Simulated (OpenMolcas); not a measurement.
# CoH2S2 (Co(SH)2): a chain of runs, part 2 of 3

OpenMolcas 26.06.

**4. The vertical excitations at CASPT2[IPEA 0](11,7)/ANO-R1 (sfX2C, RICD fitting, casscf thresholds set, ipea shift 0 Eh, pt2 variant MS, real shift 0.3 Eh) (run 11)**

step11.input

```
&GATEWAY
  Coord
  5
  bohr
  Co     0.98006866     0.27788423    -0.25524531
  S     -0.30229949    -0.06534673     3.53575317
  H      1.90754624     0.72569263     4.45958358
  S     -0.10527664    -0.12702739    -4.10405051
  H     -2.48001987    -0.81120273    -3.63605983
  Basis = ANO-R1
  Group = NoSym
  RICD

&SEWARD

&RASSCF
  FileOrb = $CurrDir/step2.RasOrb
  Spin = 4
  Nactel = 11 0 0
  Inactive = 25
  Ras2 = 7
  CIRoot = 5 5 1
  Thrs = 1e-10 0.0001 1e-05
  OrbListing = Few

&CASPT2
  Multistate = all
  IPEA = 0
  Shift = 0.3
```

On the command line:

```console
$ export MOLCAS_MEM=1860
$ pymolcas step11.input > step11.log
```

Standard output:

```text
--- Start Module: gateway ---

                                              &GATEWAY

                       available to each process: 1.9 GB of memory, 1 thread

++    Symmetry information:
      ---------------------

                    Character Table for C1

                             E
                    a        1  x, y, xy, Rz, z, xz, Ry, yz, Rx, I
--

++    Basis set information:
      ----------------------

      Basis set label: CO.ANO-R...5S3P2D1F.

      Electronic valence basis set:
      ------------------
      Associated Effective Charge  27.000000 au
      Associated Actual Charge     27.000000 au
      Nuclear Model: Finite nucleus - Gaussian distribution
        Gaussian exponent, Xi/bohr**(-2):  2.87167E+08

      Shell  nPrim  nBasis  Cartesian Spherical Contaminant
         s      20       5        X
         p      12       3        X
         d       9       2                 X
         f       5       1                 X

      Basis set label: S.ANO-R...4S3P1D.

      Electronic valence basis set:
      ------------------
      Associated Effective Charge  16.000000 au
      Associated Actual Charge     16.000000 au
      Nuclear Model: Finite nucleus - Gaussian distribution
        Gaussian exponent, Xi/bohr**(-2):  4.04080E+08

      Shell  nPrim  nBasis  Cartesian Spherical Contaminant
         s      17       4        X
         p      11       3        X
         d       7       1                 X

      Basis set label: H.ANO-R...2S1P.

      Electronic valence basis set:
      ------------------
      Associated Effective Charge   1.000000 au
      Associated Actual Charge      1.000000 au
      Nuclear Model: Finite nucleus - Gaussian distribution
        Gaussian exponent, Xi/bohr**(-2):  2.12482E+09

      Shell  nPrim  nBasis  Cartesian Spherical Contaminant
         s       7       2        X
         p       4       1        X

      Basis set label: S.ANO-R...4S3P1D.

      Electronic valence basis set:
      ------------------
      Associated Effective Charge  16.000000 au
      Associated Actual Charge     16.000000 au
      Nuclear Model: Finite nucleus - Gaussian distribution
        Gaussian exponent, Xi/bohr**(-2):  4.04080E+08

      Shell  nPrim  nBasis  Cartesian Spherical Contaminant
         s      17       4        X
         p      11       3        X
         d       7       1                 X

      Basis set label: H.ANO-R...2S1P.

      Electronic valence basis set:
      ------------------
      Associated Effective Charge   1.000000 au
      Associated Actual Charge      1.000000 au
      Nuclear Model: Finite nucleus - Gaussian distribution
        Gaussian exponent, Xi/bohr**(-2):  2.12482E+09

      Shell  nPrim  nBasis  Cartesian Spherical Contaminant
         s       7       2        X
         p       4       1        X
--

++    Molecular structure info:
      -------------------------

                    ************************************************
                    **** Cartesian Coordinates / bohr, angstrom ****
                    ************************************************

     Center  Label                x              y              z                     x              y              z
        1      CO1              0.980069       0.277884      -0.255245              0.518630       0.147050      -0.135070
        2      S2              -0.302299      -0.065347       3.535753             -0.159970      -0.034580       1.871040
        3      H3               1.907546       0.725693       4.459584              1.009430       0.384020       2.359910
        4      S4              -0.105277      -0.127027      -4.104051             -0.055710      -0.067220      -2.171770
        5      H5              -2.480020      -0.811203      -3.636060             -1.312370      -0.429270      -1.924120

                    ***************************************
                    *    InterNuclear Distances / bohr    *
                    ***************************************

               1 CO1           2 S2            3 H3            4 S4            5 H5
    1 CO1      0.000000
    2 S2       4.016708        0.000000
    3 H3       4.826009        2.522424        0.000000
    4 S4       4.019357        7.642593        8.838236        0.000000
    5 H5       4.958652        7.532176        9.335536        2.515257        0.000000

                    *******************************************
                    *    InterNuclear Distances / angstrom    *
                    *******************************************

               1 CO1           2 S2            3 H3            4 S4            5 H5
    1 CO1      0.000000
    2 S2       2.125550        0.000000
    3 H3       2.553814        1.334809        0.000000
    4 S4       2.126952        4.044286        4.676993        0.000000
    5 H5       2.624006        3.985856        4.940153        1.331017        0.000000
--

            Nuclear Potential Energy            276.31277440 au

--- Stop Module: gateway /rc=_RC_ALL_IS_WELL_ ---
--- Module gateway spent 2 seconds ---

--- Start Module: seward ---

                                              &SEWARD

                       available to each process: 1.9 GB of memory, 1 thread

[... 87 lines left out ...]
      weights                                0.200 0.200 0.200 0.200 0.200
[... 37 lines left out ...]
      Convergence after  4 iterations
[... 10 lines left out ...]
      printout of CI-coefficients larger than  0.05 for root  1
[... 1 line left out ...]
      conf/sym  1111111     Coeff  Weight
[... 5 lines left out ...]
      energy=   -2190.359698
[... 8 lines left out ...]
      printout of CI-coefficients larger than  0.05 for root  3
[... 1 line left out ...]
      conf/sym  1111111     Coeff  Weight
[... 7 lines left out ...]
      energy=   -2190.356160
[... 6 lines left out ...]
      printout of CI-coefficients larger than  0.05 for root  5
[... 1 line left out ...]
      conf/sym  1111111     Coeff  Weight
[... 6 lines left out ...]
      Natural orbitals and occupation numbers for root  2
[... 5 lines left out ...]
      Natural orbitals and occupation numbers for root  4
[... 6 lines left out ...]
      *                                                    Final results                                                     *
[... 6 lines left out ...]
      RASSCF energy for state  5                  -2190.35007164
[... 12 lines left out ...]
::    RASSCF root number  1 Total energy:  -2190.35992787
[... 1 line left out ...]
::    RASSCF root number  3 Total energy:  -2190.35651795
[... 1 line left out ...]
::    RASSCF root number  5 Total energy:  -2190.35007164
[... 68 lines left out ...]
      Dipole Moment (debye):
[... 112 lines left out ...]
      Dipole Moment (debye):
[... 112 lines left out ...]
      Dipole Moment (debye):
[... 114 lines left out ...]
      Dipole Moment (debye):
[... 114 lines left out ...]
      Dipole Moment (debye):
[... 84 lines left out ...]
      Natural orbitals for root   2 are written to the RASORB.2 file
[... 1 line left out ...]
      Natural orbitals for root   4 are written to the RASORB.4 file
[... 1 line left out ...]
      Spin density orbitals for root   1 are written to the SPDORB.1 file
[... 1 line left out ...]
      Spin density orbitals for root   3 are written to the SPDORB.3 file
[... 1 line left out ...]
      Spin density orbitals for root   5 are written to the SPDORB.5 file
[... 72 lines left out ...]
 Compute H0 matrices for state    1
[... 28 lines left out ...]
      Reference energy:       -2190.3599278688
[... 5 lines left out ...]
      Reference weight:           0.84935
[... 54 lines left out ...]
  FINAL CASPT2 RESULT:
[... 5 lines left out ...]
      Total energy:           -2191.0554010785
[... 29 lines left out ...]
 Compute H0 matrices for state    3
[... 27 lines left out ...]
      Reference energy:       -2190.3565179475
[... 5 lines left out ...]
      Reference weight:           0.84644
[... 53 lines left out ...]
  FINAL CASPT2 RESULT:
[... 5 lines left out ...]
      Total energy:           -2191.0531703782
[... 29 lines left out ...]
 Compute H0 matrices for state    5
[... 27 lines left out ...]
  FINAL CASPT2 RESULT:

      Reference energy:       -2190.3500716389
      E2 (Non-variational):      -0.6401469274
      Shift correction:          -0.0528472178
      E2 (Variational):          -0.6929941452
      Total energy:           -2191.0430657841
      Residual norm:              0.0000004171
      Reference weight:           0.85023

      Contributions to the CASPT2 correlation energy
      Active & Virtual Only:         -0.2724877173
      One Inactive Excited:          -0.1144585173
      Two Inactive Excited:          -0.2532006928

++ Denominators, etc.
--------------------------------------------------------------------------------------------------------------
 Report on small energy denominators, large coefficients, and large energy contributions.
CASE  SYMM ACTIVE-MIX  NON-ACTIVE INDICES          DENOMINATOR     RHS VALUE       COEFFICIENT     CONTRIBUTION
VJTU     1  Mu1.0001  In1.020                       0.14946076     -0.00006902     -0.00003417      0.00000000
VJTU     1  Mu1.0002  In1.020                       0.17299684      0.00015520     -0.00304964     -0.00000047
VJTU     1  Mu1.0003  In1.020                       0.21288787      0.00137441      0.00639857      0.00000879
[... 59 lines of this table left out ...]
BJAIM    1  Se1.046 In1.023 Se1.046 In1.024         2.05033489      0.06592610     -0.02877096     -0.00189676
--

   (Skipping property calculation,
    use PROP keyword to activate)
--

  Total CASPT2 energies:
::    CASPT2 Root  1     Total energy:  -2191.05620413
::    CASPT2 Root  2     Total energy:  -2191.05540108
::    CASPT2 Root  3     Total energy:  -2191.05440282
::    CASPT2 Root  4     Total energy:  -2191.05317038
::    CASPT2 Root  5     Total energy:  -2191.04306578

++ Multi-State CASPT2 section:
********************************************************************************
  MULTI-STATE CASPT2 SECTION
--------------------------------------------------------------------------------

  Output diagonal energies have been shifted. Add    2191.0000000000000

  Effective Hamiltonian matrix (Symmetric):

                1               2               3               4               5
   1     -4382.05620413
   2        -0.00013804  -4382.05540108
   3        -0.00097424      0.00012031  -4382.05440282
   4         0.00008893      0.00085197     -0.00003740  -4382.05317038
   5         0.00004260     -0.00010799      0.00000340      0.00022190  -4382.04306578

       Total MS-CASPT2 energies:
::    MS-CASPT2 Root  1     Total energy:  -2191.05664036
::    MS-CASPT2 Root  2     Total energy:  -2191.05570054
::    MS-CASPT2 Root  3     Total energy:  -2191.05395836
::    MS-CASPT2 Root  4     Total energy:  -2191.05288483
::    MS-CASPT2 Root  5     Total energy:  -2191.04306011

       Eigenvectors:
            0.91420050     -0.05133075     -0.40174516      0.01383357      0.00347257
            0.09231365      0.93731393      0.10127330      0.32032953     -0.00731404
            0.39238871     -0.13460909      0.90987052     -0.00686332     -0.00014655
           -0.04176529     -0.31701423     -0.02174156      0.94701046      0.02135736
           -0.00155034      0.01378826      0.00273420     -0.01793646      0.99973911

--

  THE ORIGINAL CI ARRAYS ARE NOW MIXED AS LINEAR
  COMBINATIONS, GIVEN BY THE EIGENVECTORS.
  A NEW JOBIPH FILE NAMED 'JOBMIX' IS PREPARED.
********************************************************************************

++ Mixed CI coefficients:
  The CI coefficients for the MIXED state nr.   1
--------------------------------------------------------------------------------
 CI COEFFICIENTS LARGER THAN  5.00E-02
  Occupation of active orbitals, and spin coupling
  of open shells. (u,d: Spin up or down).
  SGUGA info is (Midvert:IsyUp:UpperWalk/LowerWalk)
        Conf  SGUGA info        Occupation    Coefficient         Weight
           1  ( 1:1:   1/   1)   2222uuu         0.949719       0.901966
           4  ( 1:1:   4/   1)   222uuu2        -0.201763       0.040708
           7  ( 2:1:   3/   1)   22uu22u         0.148613       0.022086
           8  ( 2:1:   4/   1)   22u2uu2        -0.184946       0.034205

  The CI coefficients for the MIXED state nr.   2
--------------------------------------------------------------------------------
 CI COEFFICIENTS LARGER THAN  5.00E-02
  Occupation of active orbitals, and spin coupling
  of open shells. (u,d: Spin up or down).
  SGUGA info is (Midvert:IsyUp:UpperWalk/LowerWalk)
        Conf  SGUGA info        Occupation    Coefficient         Weight
           2  ( 1:1:   2/   1)   222u2uu        -0.683372       0.466997
           3  ( 1:1:   3/   1)   222uu2u         0.084808       0.007192
           4  ( 1:1:   4/   1)   222uuu2         0.101641       0.010331
           5  ( 2:1:   1/   1)   22u22uu         0.662722       0.439200
           6  ( 2:1:   2/   1)   22u2u2u         0.059261       0.003512
           9  ( 2:1:   5/   1)   22uu2u2         0.202057       0.040827
          10  ( 2:1:   6/   1)   22uuu22        -0.166385       0.027684

  The CI coefficients for the MIXED state nr.   3
--------------------------------------------------------------------------------
 CI COEFFICIENTS LARGER THAN  5.00E-02
  Occupation of active orbitals, and spin coupling
  of open shells. (u,d: Spin up or down).
  SGUGA info is (Midvert:IsyUp:UpperWalk/LowerWalk)
        Conf  SGUGA info        Occupation    Coefficient         Weight
           1  ( 1:1:   1/   1)   2222uuu        -0.306922       0.094201
           2  ( 1:1:   2/   1)   222u2uu        -0.125787       0.015822
           4  ( 1:1:   4/   1)   222uuu2        -0.625635       0.391419
           7  ( 2:1:   3/   1)   22uu22u         0.466290       0.217427
           8  ( 2:1:   4/   1)   22u2uu2        -0.528355       0.279160

  The CI coefficients for the MIXED state nr.   4
--------------------------------------------------------------------------------
 CI COEFFICIENTS LARGER THAN  5.00E-02
  Occupation of active orbitals, and spin coupling
  of open shells. (u,d: Spin up or down).
  SGUGA info is (Midvert:IsyUp:UpperWalk/LowerWalk)
        Conf  SGUGA info        Occupation    Coefficient         Weight
           2  ( 1:1:   2/   1)   222u2uu        -0.188186       0.035414
           3  ( 1:1:   3/   1)   222uu2u        -0.327264       0.107102
           5  ( 2:1:   1/   1)   22u22uu         0.132290       0.017501
           6  ( 2:1:   2/   1)   22u2u2u        -0.351434       0.123506
           9  ( 2:1:   5/   1)   22uu2u2        -0.845442       0.714772

  The CI coefficients for the MIXED state nr.   5
--------------------------------------------------------------------------------
 CI COEFFICIENTS LARGER THAN  5.00E-02
  Occupation of active orbitals, and spin coupling
  of open shells. (u,d: Spin up or down).
  SGUGA info is (Midvert:IsyUp:UpperWalk/LowerWalk)
        Conf  SGUGA info        Occupation    Coefficient         Weight
           3  ( 1:1:   3/   1)   222uu2u         0.931013       0.866784
           9  ( 2:1:   5/   1)   22uu2u2        -0.358978       0.128865

--

--- Stop Module: caspt2 /rc=_RC_ALL_IS_WELL_ ---
--- Module caspt2 spent 6 seconds ---

.##################.
.# Happy landing! #.
.##################.

    Timing: Wall=15.95 User=14.37 System=1.44
```

It took 16 s on 1 thread of Arm Neoverse V2, shared host; peak memory 0.1 GiB.

The roots found:

```csv
excited state,energy (eV)
1,0.026
2,0.073
3,0.102
4,0.370
```

(Part 2 of 3 ends here.)
